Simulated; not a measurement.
# Si6Te: what a guessed cell relaxes into

Where does this trial cell of Si6Te go when cell and atoms are let free?

Computed with an electronic-structure code (DFT PBE, scalar-relativistic, plane waves, PAW, unless a step's input says otherwise).

## Step 1: Starting point

It takes space group Pm-3m (No. 221, cubic). Conventional cell: a = 4.911 Å, b = 4.911 Å, c = 4.911 Å, α = 90.00°, β = 90.00°, γ = 90.00°. Si (site symmetry 4mm) is surrounded by 5 Si at 1.96 to 2.08 Å. Te (site symmetry m-3m) is surrounded by 24 Si at 3.61 Å.

As a file:

```
Si Te
1.0
     4.91130    0.00000    0.00000
     0.00000    4.91130    0.00000
     0.00000    0.00000    4.91130
Si Te
6 1
Direct
  0.80013 0.50000 0.50000
  0.19987 0.50000 0.50000
  0.50000 0.50000 0.80013
  0.50000 0.50000 0.19987
  0.50000 0.19987 0.50000
  0.50000 0.80013 0.50000
  0.00000 0.00000 0.00000
```

The cell is invented: species swapped into a database cell of NdB6 (Pm-3m, No. 221), with Te on the Nd sites and Si on the B sites. Lengths come from tabulated atomic sizes and are only a guess.

## Step 2: A first look at the guess

input.yaml

```yaml
crystal:
  lattice:
    - [4.91130154, 0.0, 0.0]
    - [0.0, 4.91130154, 0.0]
    - [0.0, 0.0, 4.91130154]
  atoms:
    - { symbol: Si, position: [0.80013388, 0.5, 0.5] }
    - { symbol: Si, position: [0.19986612, 0.5, 0.5] }
    - { symbol: Si, position: [0.5, 0.5, 0.80013388] }
    - { symbol: Si, position: [0.5, 0.5, 0.19986612] }
    - { symbol: Si, position: [0.5, 0.19986612, 0.5] }
    - { symbol: Si, position: [0.5, 0.80013388, 0.5] }
    - { symbol: Te, position: [0.0, 0.0, 0.0] }
basis:
  ecutwfc: 420
kpoints:
  mp_grid: { grid: [4, 4, 4] }
hamiltonian:
  xc: pbe
scf:
  occupations: { method: gaussian, width: 0.1 }
  lower_state_search: "off"
output:
  forces: true
  stress: true
  eigenvalues: true
```

Command:

```console
$ dft run input.yaml --threads 1 --pin off --max-ram 2048MiB --backend cpu --events-out ev --progress --plain --runs-dir out
```

What it wrote, shortened:

```text
Warning: RAYON_NUM_THREADS=1 ignored (pool sized by the plan → 1); use --threads N
[...]
Pseudopotentials: kind: paw
Pseudopotential: Si, paw, valence charge 4, recommended cutoff 420 eV (normal), Si.paw
Pseudopotential: Te, paw, valence charge 16, recommended cutoff 420 eV (normal), Te.paw
Functional definition: PBE
[...]
Crystal: 7 atoms, lattice volume = 118.465 Å³
Basis set: ecut = 420 eV, 2325 PW (Γ), exchange–correlation on 72×72×72 points (8 copies of the dense FFT grid, shifted against one another)
Bands: 27, of which v1, the nominal top of the filled ones, is band 20 counted from 1 (19 counted from 0)
Symmetry: 48 space group operations
Space group: Pm-3m (ITA 221), of the structure as read, at distance tolerance 4.9e-5 Å
[...]
E sigma→0 (E₀):  -10779.886742 eV
Entropy (-TS):   -0.040524 eV (-5.789 meV/atom)
Fermi energy:    9.719991 eV
[...]
--- Forces (eV/Å), atoms counted from 1 ---
  atom   1  Si     3.43530434    -0.00000000    -0.00000000
  atom   2  Si    -3.43530434     0.00000000     0.00000000
  atom   3  Si    -0.00000000     0.00000000     3.43530434
  atom   4  Si    -0.00000000    -0.00000000    -3.43530434
  atom   5  Si    -0.00000000    -3.43530434     0.00000000
  atom   6  Si     0.00000000     3.43530434     0.00000000
  atom   7  Te    -0.00000000     0.00000000    -0.00000000
[...]
--- Stress (GPa, compression-positive) ---
       60.178363      -0.000000       0.000000
        0.000000      60.178363       0.000000
        0.000000       0.000000      60.178363
  P = ⅓ Tr σ = 60.1784 GPa (601.784 kbar)
--- Band table (eV; the first three rows and the last of 10) ---
[... band rows left out ...]
[...]
```

It took 2.2 s on 1 thread of Arm Neoverse V2, shared host; peak memory 0.34 GiB.

The probe gives pressure 60.2 GPa, largest force 3.44 eV/Å, gap on this mesh none (metal). A guess like this is first relaxed loosely on the coarse mesh.

## Step 3: A loose first relaxation

Changes to input.yaml since step 2:

```diff
@@ -26 +26,6 @@
   eigenvalues: true
+relax:
+  adjacent_minimum: "off"
+  f_tol: 0.04
+  max_steps: 70
+  cell: { stress_tol: 0.4 }
```

Command:

```console
$ dft run input.yaml --threads 1 --pin off --max-ram 2048MiB --backend cpu --events-out ev --progress --plain --runs-dir out
```

What it wrote:

```text
Warning: RAYON_NUM_THREADS=1 ignored (pool sized by the plan → 1); use --threads N
Engine: dft, aarch64-unknown-linux-gnu
[... 4 set-up lines as earlier in the session ...]
  parameter kappa = 0.804
  parameter beta = 0.06672455060314922
  exchange = pbe_x(kappa = kappa, mu = beta*pi^2/3)
  correlation = pbe_c(beta = beta)
Crystal: 7 atoms, lattice volume = 118.465 Å³
Basis set: ecut = 420 eV, 2325 PW (Γ), exchange–correlation on 72×72×72 points (8 copies of the dense FFT grid, shifted against one another)
Bands: 27, of which v1, the nominal top of the filled ones, is band 20 counted from 1 (19 counted from 0)
[... 2 set-up lines as earlier in the session ...]
k-points: 10 of 64
Non-local potential: Si, projectors of the file, l = 0: 2, l = 1: 2, l = 2: 2
Non-local potential: Te, projectors of the file, l = 0: 2, l = 1: 2, l = 2: 2, l = 3: 2
PAW form: soft (Blöchl's): semilocal exchange-correlation on the pseudo side does not see the compensation charge
PAW one-centre angular grid: Si, 110 points (default); XC on 64 Gauss nodes
PAW one-centre angular grid: Te, 590 points (default); XC on 64 Gauss nodes
Initial density: superposition of atomic densities (neutral atoms: chi_scale 0, normalization atom), corrected by the library's trained network
Initial wavefunctions: pseudopotential atomic-orbital guess
Functional: x = pbe(κ = 0.804, μ = 0.2195149727645171), c = pbe(β = 0.06672455060314922)
SCF iter   1: F=—  HF=-10779.915732 eV  |F-HF|=—  |Δ(HF+E_count)|=         —  Δρ=5.92e-3  dr2=7.48e-2  ethr=1.77e-3  ⟨swp⟩=8.2  Hψ=1536  notcnv=0
preconditioner: auto → Kerker (q_TF=auto, 2.277 Å⁻¹)  [metal: Δε(μ)=0.082 eV  Ē_g=8.685 eV  σ=0.100 eV  W_gap=0.44  n_scr=26 (ndim 8)  ℏωp=18.7 eV  f_vac=0.000  D(μ)=7.25/eV (n_scr^D=80)]
SCF iter   2: F=—  HF=-10779.908775 eV  |F-HF|=—  |Δ(HF+E_count)|=   6.96e-3  Δρ=3.34e-3  dr2=1.59e-2  ethr=1.87e-4  ⟨swp⟩=1.1  Hψ=351  notcnv=0  defer=2
SCF iter   3: F=—  HF=-10779.907176 eV  |F-HF|=—  |Δ(HF+E_count)|=   1.60e-3  Δρ=7.82e-4  dr2=1.22e-3  ethr=3.96e-5  ⟨swp⟩=3.0  Hψ=494  notcnv=0  defer=2
SCF iter   4: F=—  HF=-10779.906944 eV  |F-HF|=—  |Δ(HF+E_count)|=   2.32e-4  Δρ=2.37e-4  dr2=1.22e-4  ethr=3.04e-6  ⟨swp⟩=2.1  Hψ=432  notcnv=0  defer=2
SCF iter   5: F=—  HF=-10779.906937 eV  |F-HF|=—  |Δ(HF+E_count)|=   7.45e-6  Δρ=9.91e-5  dr2=1.50e-5  ethr=3.05e-7  ⟨swp⟩=2.2  Hψ=371  notcnv=0  defer=2
SCF iter   6: F=—  HF=-10779.907004 eV  |F-HF|=—  |Δ(HF+E_count)|=   6.74e-5  Δρ=2.29e-5  dr2=8.08e-7  ethr=3.76e-8  ⟨swp⟩=2.1  Hψ=393  notcnv=0  defer=2
SCF iter   7: F=-10779.907004 eV  HF=-10779.907004 eV  |F-HF|=4.57e-8  |Δ(HF+E_count)|=   2.75e-7  Δρ=6.58e-6  dr2=5.21e-8  ethr=2.50e-10  ⟨swp⟩=10.2  Hψ=1307  notcnv=0
SCF 1 converged in 7 iterations: F = -10779.907004 eV  dr2 = 5.21e-8
relax step   1: F+E_penalty+E_count = -10779.90700444 eV  Δ(F+E_penalty+E_count) = +0.000e0 eV  max|allowed force component| = 3.435e0 eV/Å  Δτ_max = 0.0000 Å  P = +60.178 GPa  Ω = 118.465 Å³  (7 SCF iters, dr2 threshold 1.00e-7 eV, accepted)
Crystal: 7 atoms, lattice volume = 136.734 Å³
Basis set: ecut = 420 eV, 2721 PW (Γ), exchange–correlation on 72×72×72 points (8 copies of the dense FFT grid, shifted against one another)
Initial density: handed on by an earlier stage of this run
Initial wavefunctions: those handed on with the density
SCF iter   1: F=—  HF=-10785.543032 eV  |F-HF|=—  |Δ(HF+E_count)|=         —  Δρ=2.24e-2  dr2=3.19e0  ethr=3.10e-3  ⟨swp⟩=7.2  Hψ=1247  notcnv=0
preconditioner: auto → Resta (q_TF=auto, 2.223 Å⁻¹)  ε∞=5.6  [insulator: Δε(μ)=0.160 eV  Ē_g=8.100 eV  σ=0.100 eV  W_gap=0.68  n_scr=26 (ndim 8)  ℏωp=17.4 eV  f_vac=0.000  D(μ)=4.84/eV (n_scr^D=32)  ε∞_Penn≈5.6]
SCF iter   2: F=—  HF=-10784.891926 eV  |F-HF|=—  |Δ(HF+E_count)|=   6.51e-1  Δρ=7.04e-3  dr2=1.09e-1  ethr=3.10e-3  ⟨swp⟩=3.0  Hψ=473  notcnv=0  defer=12
preconditioner: auto → Kerker (q_TF=auto, 2.223 Å⁻¹)  [metal: Δε(μ)=0.044 eV  Ē_g=8.089 eV  σ=0.100 eV  W_gap=0.23  n_scr=26 (ndim 8)  ℏωp=17.4 eV  f_vac=0.000  D(μ)=8.00/eV (n_scr^D=80)]
SCF iter   3: F=—  HF=-10784.866493 eV  |F-HF|=—  |Δ(HF+E_count)|=   2.54e-2  Δρ=3.73e-3  dr2=2.85e-2  ethr=2.73e-4  ⟨swp⟩=2.1  Hψ=491  notcnv=0  defer=12
SCF iter   4: F=—  HF=-10784.859363 eV  |F-HF|=—  |Δ(HF+E_count)|=   7.13e-3  Δρ=9.09e-4  dr2=2.32e-3  ethr=7.13e-5  ⟨swp⟩=2.7  Hψ=407  notcnv=0  defer=12
SCF iter   5: F=—  HF=-10784.859348 eV  |F-HF|=—  |Δ(HF+E_count)|=   1.47e-5  Δρ=3.25e-4  dr2=2.40e-4  ethr=5.80e-6  ⟨swp⟩=2.1  Hψ=375  notcnv=0  defer=12
SCF iter   6: F=—  HF=-10784.859523 eV  |F-HF|=—  |Δ(HF+E_count)|=   1.75e-4  Δρ=8.22e-5  dr2=1.86e-5  ethr=6.01e-7  ⟨swp⟩=2.4  Hψ=387  notcnv=0  defer=12
SCF iter   7: F=—  HF=-10784.859530 eV  |F-HF|=—  |Δ(HF+E_count)|=   7.61e-6  Δρ=2.41e-5  dr2=1.04e-6  ethr=4.65e-8  ⟨swp⟩=2.0  Hψ=327  notcnv=0  defer=12
SCF iter   8: F=-10784.859532 eV  HF=-10784.859532 eV  |F-HF|=2.06e-8  |Δ(HF+E_count)|=   1.20e-6  Δρ=6.69e-6  dr2=8.99e-8  ethr=1.75e-9  ⟨swp⟩=10.9  Hψ=1352  notcnv=0
the search or the solves at the SCF's close seem to have found levels that the self-consistency loop had missed (the run counts 1). By its estimate they hold under 1e-12 electrons; where the run keeps them, the occupations were computed again with them
SCF 2 converged in 8 iterations: F = -10784.859532 eV  dr2 = 8.99e-8
relax step   2: F+E_penalty+E_count = -10784.85953160 eV  Δ(F+E_penalty+E_count) = -4.953e0 eV  max|allowed force component| = 1.312e0 eV/Å  Δτ_max = 0.0004 Å  P = +29.841 GPa  Ω = 136.734 Å³  energy of the carried Pulay correction = -3.705e-3 eV  (8 SCF iters, dr2 threshold 7.00e-7 eV, accepted)
Crystal: 7 atoms, lattice volume = 156.714 Å³
Basis set: ecut = 420 eV, 3071 PW (Γ), exchange–correlation on 72×72×72 points (8 copies of the dense FFT grid, shifted against one another)
SCF iter   1: F=—  HF=-10787.863505 eV  |F-HF|=—  |Δ(HF+E_count)|=         —  Δρ=1.53e-2  dr2=1.59e0  ethr=3.10e-3  ⟨swp⟩=8.2  Hψ=1376  notcnv=0
preconditioner: auto → Resta (q_TF=auto, 2.173 Å⁻¹)  ε∞=5.6  [insulator: Δε(μ)=0.161 eV  Ē_g=7.590 eV  σ=0.100 eV  W_gap=0.70  n_scr=26 (ndim 8)  ℏωp=16.2 eV  f_vac=0.000  D(μ)=3.00/eV (n_scr^D=18)  ε∞_Penn≈5.6]
SCF iter   2: F=—  HF=-10787.533759 eV  |F-HF|=—  |Δ(HF+E_count)|=   3.30e-1  Δρ=5.94e-3  dr2=1.03e-1  ethr=3.10e-3  ⟨swp⟩=2.1  Hψ=389  notcnv=0  defer=8
SCF iter   3: F=—  HF=-10787.507264 eV  |F-HF|=—  |Δ(HF+E_count)|=   2.65e-2  Δρ=2.86e-3  dr2=2.03e-2  ethr=2.57e-4  ⟨swp⟩=2.3  Hψ=421  notcnv=0  defer=13
SCF iter   4: F=—  HF=-10787.503255 eV  |F-HF|=—  |Δ(HF+E_count)|=   4.01e-3  Δρ=8.17e-4  dr2=2.07e-3  ethr=5.07e-5  ⟨swp⟩=2.4  Hψ=407  notcnv=0  defer=13
SCF iter   5: F=—  HF=-10787.502960 eV  |F-HF|=—  |Δ(HF+E_count)|=   2.95e-4  Δρ=2.17e-4  dr2=1.56e-4  ethr=5.18e-6  ⟨swp⟩=2.2  Hψ=474  notcnv=0  defer=13
SCF iter   6: F=—  HF=-10787.503068 eV  |F-HF|=—  |Δ(HF+E_count)|=   1.07e-4  Δρ=7.14e-5  dr2=1.91e-5  ethr=3.91e-7  ⟨swp⟩=2.5  Hψ=417  notcnv=0  defer=13
SCF iter   7: F=—  HF=-10787.503075 eV  |F-HF|=—  |Δ(HF+E_count)|=   6.91e-6  Δρ=1.82e-5  dr2=1.33e-6  ethr=4.78e-8  ⟨swp⟩=2.0  Hψ=378  notcnv=0  defer=13
SCF iter   8: F=-10787.503075 eV  HF=-10787.503075 eV  |F-HF|=1.90e-7  |Δ(HF+E_count)|=   7.53e-7  Δρ=6.22e-6  dr2=2.57e-7  ethr=1.75e-9  ⟨swp⟩=11.1  Hψ=1300  notcnv=0
SCF 3 converged in 8 iterations: F = -10787.503075 eV  dr2 = 2.57e-7
relax step   3: F+E_penalty+E_count = -10787.50307520 eV  Δ(F+E_penalty+E_count) = -2.644e0 eV  max|allowed force component| = 4.552e-1 eV/Å  Δτ_max = 0.0060 Å  P = +14.299 GPa  Ω = 156.714 Å³  energy of the carried Pulay correction = -7.199e-3 eV  (8 SCF iters, dr2 threshold 7.00e-7 eV, accepted)
[... 14 lines left out ...]
relax step   4: F+E_penalty+E_count = -10788.59593271 eV  Δ(F+E_penalty+E_count) = -1.093e0 eV  max|allowed force component| = 3.577e-1 eV/Å  Δτ_max = 0.0100 Å  P = +3.287 GPa  Ω = 178.534 Å³  energy of the carried Pulay correction = -1.049e-2 eV  (9 SCF iters, dr2 threshold 7.00e-7 eV, accepted)
[... 12 lines left out ...]
relax step   5: F+E_penalty+E_count = -10788.68576579 eV  Δ(F+E_penalty+E_count) = -8.983e-2 eV  max|allowed force component| = 9.435e-2 eV/Å  Δτ_max = 0.0014 Å  P = +0.685 GPa  Ω = 185.840 Å³  energy of the carried Pulay correction = -1.149e-2 eV  (7 SCF iters, dr2 threshold 7.00e-7 eV, accepted)
[... 12 lines left out ...]
relax step   6: F+E_penalty+E_count = -10788.69031946 eV  Δ(F+E_penalty+E_count) = -4.554e-3 eV  max|allowed force component| = 1.925e-3 eV/Å  Δτ_max = 0.0009 Å  P = +0.000 GPa  Ω = 187.974 Å³  energy of the carried Pulay correction = -1.177e-2 eV  (6 SCF iters, dr2 threshold 7.00e-7 eV, accepted)
[... 11 lines left out ...]
relax step   7: F+E_penalty+E_count = -10788.80917364 eV  Δ(F+E_penalty+E_count) = -1.189e-1 eV  max|allowed force component| = 3.337e-3 eV/Å  Δτ_max = 0.0000 Å  P = +0.718 GPa  Ω = 187.974 Å³  stress off target by 7.18e-1 GPa  SCF on the basis re-selected at this cell (its energy is not comparable with the rows above)  (6 SCF iters)
[... 12 lines left out ...]
relax step   8: F+E_penalty+E_count = -10788.81513143 eV  Δ(F+E_penalty+E_count) = -5.958e-3 eV  max|allowed force component| = 4.936e-4 eV/Å  Δτ_max = 0.0013 Å  P = +0.076 GPa  Ω = 190.507 Å³  energy of the carried Pulay correction = -2.711e-4 eV  (6 SCF iters, dr2 threshold 7.00e-7 eV, accepted)
iter 1 solved again at ethr=2.98e-6 eV; its pass at ethr=3.10e-3 eV (dr2=1.19e-3 eV) is discarded
SCF iter   1: F=—  HF=-10788.815129 eV  |F-HF|=—  |Δ(HF+E_count)|=         —  Δρ=6.17e-5  dr2=1.85e-7  ethr=2.98e-6  ⟨swp⟩=2.3  Hψ=2011  notcnv=0
eigensolver tolerance schedule: the retry pair's looser diagonalisation over-reported the residual by 6427.43 of it (diagonalisation noise at an unbounded share of the residual, at the tolerance the schedule requests for it); recorded, not acted on — ethr = c·dr2/N_el stays at c = 1.0e-1
preconditioner: auto → Resta (q_TF=auto, 2.103 Å⁻¹)  ε∞=5.6  [insulator: Δε(μ)=0.113 eV  Ē_g=6.905 eV  σ=0.100 eV  W_gap=0.57  n_scr=26 (ndim 8)  ℏωp=14.7 eV  f_vac=0.000  D(μ)=4.45/eV (n_scr^D=26)  ε∞_Penn≈5.6]
SCF iter   2: F=—  HF=-10788.815344 eV  |F-HF|=—  |Δ(HF+E_count)|=   2.15e-4  Δρ=3.12e-5  dr2=6.84e-8  ethr=4.63e-10  ⟨swp⟩=3.7  Hψ=679  notcnv=0
SCF iter   3: F=—  HF=-10788.815389 eV  |F-HF|=—  |Δ(HF+E_count)|=   4.45e-5  Δρ=9.57e-6  dr2=1.03e-8  ethr=1.71e-10  ⟨swp⟩=2.0  Hψ=367  notcnv=0
iter 4 did not close the SCF: its close was put off for the readings that it lacked (scf_convergence_deferred on its scf_iter line)
SCF iter   4: F=-10788.815393 eV  HF=-10788.815393 eV  |F-HF|=1.84e-9  |Δ(HF+E_count)|=   4.56e-6  Δρ=4.74e-7  dr2=9.70e-10  ethr=2.58e-11  ⟨swp⟩=2.3  Hψ=409  notcnv=0
iter 5 did not close the SCF: its close was put off for the readings that it lacked (scf_convergence_deferred on its scf_iter line)
SCF iter   5: F=-10788.815393 eV  HF=-10788.815393 eV  |F-HF|=4.02e-10  |Δ(HF+E_count)|=   1.73e-9  Δρ=2.24e-7  dr2=2.11e-10  ethr=2.43e-12  ⟨swp⟩=2.1  Hψ=380  notcnv=0
SCF iter   6: F=-10788.815393 eV  HF=-10788.815393 eV  |F-HF|=1.82e-12  |Δ(HF+E_count)|=  4.84e-10  Δρ=3.09e-8  dr2=2.11e-12  ethr=1.00e-12  ⟨swp⟩=3.7  Hψ=1030  notcnv=0
SCF 9 converged in 6 iterations: F = -10788.815393 eV  dr2 = 2.11e-12
relax step   9: F+E_penalty+E_count = -10788.81539318 eV  Δ(F+E_penalty+E_count) = -2.617e-4 eV  max|allowed force component| = 4.989e-4 eV/Å  Δτ_max = 0.0000 Å  P = +0.076 GPa  Ω = 190.507 Å³  stress off target by 7.60e-2 GPa  SCF on the basis re-selected at this cell (its energy is not comparable with the rows above)  (6 SCF iters)
basis re-selected at this cell: Δ(F+E_penalty+E_count) = -2.617e-4 eV, ΔP = -0.000 GPa vs the last step (what re-selecting the basis moved, of the pressure what is left beyond the Pulay correction that the steps carried, after the strain that the cell walked since its last selection, with what the two solves' SCF thresholds leave and, on support functions, any second-order correction that the steps lacked; it is no measure of the basis error at this ecutwfc). This SCF's stress stands 7.60e-2 GPa from its target on what of the cell is left free (relax.cell.stress_tol is 4.00e-1 GPa) and its largest allowed force component is 4.99e-4 eV/Å (relax.f_tol is 4.00e-2 eV/Å): within both
SCF converged after 6 iterations
Free energy (F): -10788.815393 eV
Harris-Foulkes:  -10788.815393 eV  (|F-HF|=1.82e-12)
Internal energy: -10788.793121 eV  (E = F + TS)
E sigma→0 (E₀):  -10788.804257 eV
Entropy (-TS):   -0.022272 eV (-3.182 meV/atom)
Fermi energy:    4.750320 eV
--- Per-component energies (eV) ---
  E_band       = -327.921261
  E_kinetic    = 416.115701
  E_local      = -2038.822092  (includes V_loc(G=0)·N_el)
  E_nonlocal   = -154.451252
  E_hartree    = 1110.593638
  E_xc         = -451.441656
  E_vxc        = -378.841572  (∫ρ·V_xc dr)
  E_paw        = -7736.954929  (= ΣΔE_a)
  E_vpaw       = -393.109172  (= ΣTr[D̂ρ^β])
  E_aug_tail   = -0.000169  (compensation charges beyond the density's cutoff)
  E_ewald      = -1933.832362
  E_smearing   = -0.022272  (= −TS)
  E_closure    = -0.000000  (closes the sum)
  Σ components = -10788.815393   (vs F -10788.815393, Δ=0.00e0)
--- Forces (eV/Å), atoms counted from 1 ---
  atom   1  Si    -0.00049891    -0.00000000    -0.00000000
  atom   2  Si     0.00049891     0.00000000     0.00000000
  atom   3  Si    -0.00000000     0.00000000    -0.00049891
  atom   4  Si     0.00000000    -0.00000000     0.00049891
  atom   5  Si     0.00000000     0.00049891    -0.00000000
  atom   6  Si    -0.00000000    -0.00049891     0.00000000
  atom   7  Te     0.00000000    -0.00000000     0.00000000
  max |Σ_I F_I| component: 7.52e-17 eV/Å
--- Stress (GPa, compression-positive) ---
        0.076032       0.000000      -0.000000
        0.000000       0.076032      -0.000000
       -0.000000      -0.000000       0.076032
  P = ⅓ Tr σ = 0.0760 GPa (0.760 kbar)
--- Band table (eV; the first three rows and the last of 10) ---
  k-point 0: bands = ["-30.7861", "-30.7861", "-30.7861", "-30.7853", "-30.7853", "-8.9487", "-4.5622", "-3.4972", "-3.4972", "-3.4972", "-3.1836", "-3.1836", "-1.6517", "2.0449", "2.0449", "2.0449", "3.8791", "3.8791", "3.8791", "4.4136", "4.4136", "4.4136", "6.6362", "6.6362", "6.6362", "7.7663", "7.7663"]
  k-point 1: bands = ["-30.7861", "-30.7861", "-30.7861", "-30.7853", "-30.7853", "-8.8627", "-4.9104", "-4.3086", "-3.4555", "-3.4555", "-3.1730", "-2.3211", "-0.8477", "1.4877", "1.4877", "2.0636", "4.0456", "4.1826", "4.2119", "4.2119", "4.9438", "4.9438", "5.0373", "6.4863", "6.7722", "6.7722", "8.1547"]
  k-point 2: bands = ["-30.7861", "-30.7861", "-30.7861", "-30.7853", "-30.7853", "-8.7658", "-5.3987", "-4.3297", "-3.4117", "-3.4117", "-3.1622", "-2.2927", "0.6456", "1.1066", "1.1066", "2.0825", "3.1654", "3.9875", "4.3341", "4.6271", "4.6271", "4.8523", "4.8523", "5.6957", "8.4782", "8.4931", "8.4931"]
  k-point 9: bands = ["-30.7861", "-30.7861", "-30.7861", "-30.7853", "-30.7853", "-8.3666", "-5.1525", "-5.1525", "-5.1525", "-4.4968", "0.3360", "0.3360", "0.3360", "0.8445", "0.8445", "0.8445", "3.0019", "3.0019", "4.0315", "4.7075", "4.7075", "4.7075", "6.9987", "6.9987", "6.9987", "7.2333", "7.2333"]
--- Relaxed structure (7 steps of the walk, 7 accepted, 2 SCFs on fresh bases) ---
  F+E_penalty+E_count = -10788.81539318 eV   max|allowed force component| = 4.989e-4 eV/Å   (the final SCF, on the basis selected at the relaxed cell)
  cell:  # Å, volume = 190.5067 Å³
    - [5.75400309102662, 3.177784408238939e-33, -4.237045877651919e-33]
    - [-9.30866139787164e-34, 5.75400309102662, -2.5679065925163143e-34]
    - [-6.034580492413339e-33, -2.5679065925163143e-34, 5.75400309102662]
  atoms:
    - { symbol: Si, position: [0.7971792047071958, 0.49999999999999994, 0.49999999999999994] }
    - { symbol: Si, position: [0.20282079529280406, 0.49999999999999994, 0.49999999999999994] }
    - { symbol: Si, position: [0.49999999999999994, 0.49999999999999994, 0.7971792047071958] }
    - { symbol: Si, position: [0.49999999999999994, 0.49999999999999994, 0.2028207952928041] }
    - { symbol: Si, position: [0.49999999999999994, 0.20282079529280406, 0.49999999999999994] }
    - { symbol: Si, position: [0.49999999999999994, 0.7971792047071958, 0.49999999999999994] }
    - { symbol: Te, position: [1.7975893625388774e-19, 5.0458648773020455e-20, 6.307331096627711e-21] }
```

Wall time 25 s (1 thread of Arm Neoverse V2, shared host); peak memory 0.4 GiB.

Step by step:

```
step  E - E(step 1) (eV/cell)  largest force component (eV/Å)  pressure (GPa)  volume (Å³)
   1                   0.0000                          3.4353           60.18       118.46
   2                  -4.9525                          1.3117           29.84       136.73
   3                  -7.5961                          0.4552           14.30       156.71
   4                  -8.6889                          0.3577            3.29       178.53
   5                  -8.7788                          0.0943            0.68       185.84
   6                  -8.7833                          0.0019            0.00       187.97
   7                  -8.9022                          0.0033            0.72       187.97
   8                  -8.9081                          0.0005            0.08       190.51
   9                  -8.9084                          0.0005            0.08       190.51
```

Step 1 is the start. Steps 7, 9 each repeat the geometry before them on a plane-wave basis chosen anew, so the energy can jump there without any move.

|  | before | after | change |
| --- | --- | --- | --- |
| a (Å) | 4.911 | 5.754 | +17.2 % |
| b (Å) | 4.911 | 5.754 | +17.2 % |
| c (Å) | 4.911 | 5.754 | +17.2 % |
| volume (Å³/atom) | 16.92 | 27.22 | +60.8 % |
| shortest distance (Å) | 1.963 | 2.334 | +18.9 % |
| space group (0.01 Å) | Pm-3m | Pm-3m | same |

Forces and stress were held to the start's 48 operations: a distortion of lower symmetry was not tested.

(Part 1 of 4 ends here.)
